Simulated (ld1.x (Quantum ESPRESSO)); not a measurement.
# Cd, TM semilocal: a sweep of the radius of the model core, part 2 of 2

One potential is built and tested. Then the radius of the model core is changed, to learn what it costs or gains.

ld1.x (Quantum ESPRESSO) 7.5; first potential PBE, scalar-relativistic. Earlier steps stand in the parts before.

### 6 Changed: radius of the model core (bohr) = 0.4

Cd.in

```
 &input
   title='Cd', zed=48., rel=1, dft='PBE', iswitch=3,
   config='[Kr] 4d10 5s1.75 5p0.25',
   nld=3, rlderiv=1.95, eminld=-10.0, emaxld=5.0, deld=0.04
 /
 &inputp
   pseudotype=1, tm=.true., lloc=2,
   nlcc=.true., rcore=0.40,
   file_pseudopw='Cd.pp', file_wfcaegen='ae.wfc', file_wfcncgen='nc.wfc'
 /
3
4S  1  0   2.00   0.00  0.85  0.85  0.0
4P  2  1   6.00   0.00  1.50  1.50  0.0
4D  3  2  10.00   0.00  1.80  1.80  0.0
 &test
   configts(1)='4s2 4p6 4d10 5s1.75 5p0.25'
 /
```

Command:

```sh
ld1.x < Cd.in > Cd.out
```

The output, Cd.out (without the banner and most projector matrices):

```text
     Program LD1 v.7.5
     [... all-electron run as in step 2 ...]


     --------------------- Generating NC pseudopotential ---------------------

      Generating local pot.: lloc=2, matching radius rcloc =   1.8000

      Computing core charge for nlcc:

       r > 0.40 : true rho core
       r < 0.40 : rho core = a sin(br)/r    a= 165.65  b=   6.13

      Integrated core pseudo-charge :  18.66

      Wfc   4S  rcut= 0.843  Using Troullier-Martins method

      Wfc   4P  rcut= 1.498  Using Troullier-Martins method

     ------------------- End of pseudopotential generation -------------------

     [... all-electron run as in step 2 ...]


     Computing logarithmic derivative in   1.95926
     Computing logarithmic derivative in   1.95926
     Computing the partial wave expansion
     R is outside the sphere for l=    0 j= 0.00
     R is outside the sphere for l=    1 j= 0.00
       no projector for channel:   2

     ---------------------- Testing the pseudopotential ----------------------

     Cd
     scalar relativistic calculation

     atomic number is 48.00   valence charge is 20.00
     dft =PBE   lsd =0 sic =0 latt =0  beta=0.20 tr2=1.0E-14
     mesh =1239 r(mesh) =  99.86297 xmin = -7.00 dx = 0.01250

     n l     nl             e AE (Ry)        e PS (Ry)    De AE-PS (Ry)
     1 0     4S   1( 2.00)       -7.82444       -7.82469        0.00025
     2 1     4P   1( 6.00)       -4.96179       -4.96180        0.00000
     3 2     4D   1(10.00)       -0.90116       -0.90117        0.00000
     2 0     5S   1( 1.75)       -0.44209       -0.44960        0.00751  !
     3 1     5P   1( 0.25)       -0.10637       -0.11441        0.00804  !

     eps = 7.2E-15  iter = 23

     Etot =  -11189.230616 Ry,   -5594.615308 Ha, -152237.238040 eV
     Etotps =  -415.945903 Ry,    -207.972952 Ha,   -5659.232316 eV

     Ekin =     121.929370 Ry,      60.964685 Ha,    1658.933585 eV
     Encl =    -725.775676 Ry,    -362.887838 Ha,   -9874.681128 eV
     Ehrt =     288.281695 Ry,     144.140848 Ha,    3922.272281 eV
     Ecxc =    -115.421588 Ry,     -57.710794 Ha,   -1570.390713 eV
     (Ecc =     -80.474293 Ry,     -40.237146 Ha,   -1094.908531 eV)
     Epseu=      15.040296 Ry,       7.520148 Ha,     204.633658 eV

     ---------------------- End of pseudopotential test ----------------------
```

It took 1.9 s on 1 thread, shared host. (Generation and the later configuration tests together.)

The test run was repeated on this file; only its results are given.

Energies count from the reference configuration 4s2 4p6 4d10 5s1.75 5p0.25; the error is all-electron less pseudo.

```tsv
valence configuration	charge	ΔE all-electron (eV)	error AE − PS (meV)
4s2 4p6 4d10 5s2 5p0	0	-1.129	-2.7
4s2 4p6 4d10 5s1 5p0	+1	8.143	-258
4s2 4p6 4d10 5s0 5p0	+2	25.269	-788
4s2 4p6 4d9 5s0 5p0	+3	63.278	-1195
4s2 4p6 4d8 5s0 5p0	+4	117.340	-1613
4s2 4p6 4d9 5s2 5p0	+1	16.845	-71
4s2 4p6 4d10 5s1.5 5p0	+0.5	2.581	-97
```

Compared with the first run, the loose cutoff stays at 160 Ry, the largest test error goes from -791 to -1613 meV and there is no bound ghost. The cutoff and ghost tests hold the potential at its reference, so a core or compensation setting can't move them.

### 7 Now with radius of the model core (bohr) = 0.98

Changes to Cd.in since step 6:

```diff
@@ -7,3 +7,3 @@
    pseudotype=1, tm=.true., lloc=2,
-   nlcc=.true., rcore=0.40,
+   nlcc=.true., rcore=0.98,
    file_pseudopw='Cd.pp', file_wfcaegen='ae.wfc', file_wfcncgen='nc.wfc'
```

Command:

```sh
ld1.x < Cd.in > Cd.out
```

Output in Cd.out (without the banner and most projector matrices):

```text
     Program LD1 v.7.5
     [... all-electron run as in step 2 ...]


     --------------------- Generating NC pseudopotential ---------------------

      Generating local pot.: lloc=2, matching radius rcloc =   1.8000

      Computing core charge for nlcc:

       r > 0.99 : true rho core
       r < 0.99 : rho core = a sin(br)/r    a=   0.76  b=   2.92

      Integrated core pseudo-charge :   2.23

      Wfc   4S  rcut= 0.843  Using Troullier-Martins method

      Wfc   4P  rcut= 1.498  Using Troullier-Martins method

     ------------------- End of pseudopotential generation -------------------

     [... all-electron run as in step 2 ...]


     Computing logarithmic derivative in   1.95926
     Computing logarithmic derivative in   1.95926
     Computing the partial wave expansion
     R is outside the sphere for l=    0 j= 0.00
     R is outside the sphere for l=    1 j= 0.00
       no projector for channel:   2

     ---------------------- Testing the pseudopotential ----------------------

     Cd
     scalar relativistic calculation

     atomic number is 48.00   valence charge is 20.00
     dft =PBE   lsd =0 sic =0 latt =0  beta=0.20 tr2=1.0E-14
     mesh =1239 r(mesh) =  99.86297 xmin = -7.00 dx = 0.01250

     n l     nl             e AE (Ry)        e PS (Ry)    De AE-PS (Ry)
     1 0     4S   1( 2.00)       -7.82444       -7.82469        0.00025
     2 1     4P   1( 6.00)       -4.96179       -4.96180        0.00000
     3 2     4D   1(10.00)       -0.90116       -0.90117        0.00000
     2 0     5S   1( 1.75)       -0.44209       -0.44960        0.00751  !
     3 1     5P   1( 0.25)       -0.10637       -0.11441        0.00804  !

     eps = 9.9E-16  iter = 25

     Etot =  -11189.230616 Ry,   -5594.615308 Ha, -152237.238040 eV
     Etotps =  -335.702759 Ry,    -167.851379 Ha,   -4567.468714 eV

     Ekin =     121.929370 Ry,      60.964685 Ha,    1658.933588 eV
     Encl =    -728.693920 Ry,    -364.346960 Ha,   -9914.385856 eV
     Ehrt =     288.281696 Ry,     144.140848 Ha,    3922.272290 eV
     Ecxc =     -32.260201 Ry,     -16.130100 Ha,    -438.922394 eV
     (Ecc =      -0.877323 Ry,      -0.438662 Ha,     -11.936590 eV)
     Epseu=      15.040296 Ry,       7.520148 Ha,     204.633659 eV

     ---------------------- End of pseudopotential test ----------------------
```

Run time: 1.9 s. Hardware: 1 thread, shared host. This counts the later configuration tests of the new file too.

The test run was repeated on this file; only its results are given.

Excitation and ionisation energies from 4s2 4p6 4d10 5s1.75 5p0.25, with the error of the potential.

```csv
valence configuration,charge,ΔE all-electron (eV),error AE − PS (meV)
4s2 4p6 4d10 5s2 5p0,0,-1.129,-2.8
4s2 4p6 4d10 5s1 5p0,+1,8.143,-258
4s2 4p6 4d10 5s0 5p0,+2,25.269,-788
4s2 4p6 4d9 5s0 5p0,+3,63.278,-1195
4s2 4p6 4d8 5s0 5p0,+4,117.340,-1615
4s2 4p6 4d9 5s2 5p0,+1,16.845,-71
4s2 4p6 4d10 5s1.5 5p0,+0.5,2.581,-97
```

Against the first potential, the loose cutoff stays at 160 Ry, the largest test error goes from -791 to -1615 meV and there is no bound ghost. The cutoff and ghost tests hold the potential at its reference, so a core or compensation setting can't move them.

### 8 Results

What follows sums up all 2 parts.

Cutoffs, loose and tight: the cutoffs (Ry, on a coarse ladder) from which the occupation-weighted sum of valence levels, in a spherical-Bessel basis at the reference potential, stays within 10 and 1 mRy of its value at 400 Ry; empty and scattering waves don't count. The number of plane waves in a given cell goes as the cutoff to the power 3/2; it is given for the loose cutoff, relative to the first potential. Test errors are all-electron less pseudo. The phase difference is the largest within 1 Ry of zero, over the channels with partial waves. The table holds 4 more runs of the series, not printed above.

| change | outcome | cutoff, loose | cutoff, tight | plane waves, relative | bound ghosts | largest test error (meV) | phase difference near zero (rad) |
| --- | --- | --- | --- | --- | --- | --- | --- |
| first potential | generated | 160 Ry | 300 Ry | 1.00 | none | -791 | 0.120 |
| core correction a·sin(br)/r model core inside 0.40 bohr (was none) | generated | 160 Ry | 300 Ry | 1.00 | none | -1613 | 0.120 |
| core correction a·sin(br)/r model core inside 0.98 bohr (was none) | generated | 160 Ry | 300 Ry | 1.00 | none | -1615 | 0.120 |
| core correction a·sin(br)/r model core inside 0.50 bohr (was none) | generated | 160 Ry | 300 Ry | 1.00 | none | -1614 | 0.120 |
| core correction a·sin(br)/r model core inside 0.66 bohr (was none) | generated | 160 Ry | 300 Ry | 1.00 | none | -1614 | 0.120 |
| core correction a·sin(br)/r model core inside 0.74 bohr (was none) | generated | 160 Ry | 300 Ry | 1.00 | none | -1614 | 0.120 |
| core correction a·sin(br)/r model core inside 0.86 bohr (was none) | generated | 160 Ry | 300 Ry | 1.00 | none | -1614 | 0.120 |

**Reading.** Among those with the same tests, the first potential has the smallest worst error, -791 meV. The cutoffs concern the waves at a fixed potential, which this setting can't move; it bears on the density and its cutoff (a small, hard model core needs more), which were not tested.

The first potential by itself. Already in the reference configuration the 5p level is off by 109 meV; it has no partial wave or projector of its own. By total energies transferability is poor: the largest error is 791 meV on 117.3 eV, for 4s2 4p6 4d8 5s0 5p0. That test lies far up in energy; among those under 40 eV, nearer to bonding, the largest error is 386 meV. By its cutoff, 160 Ry for the looser tolerance, it is very hard. The slowest occupied level is 4s: taken alone it needs 260 Ry to come within 1 mRy, against 140 Ry for 5s.
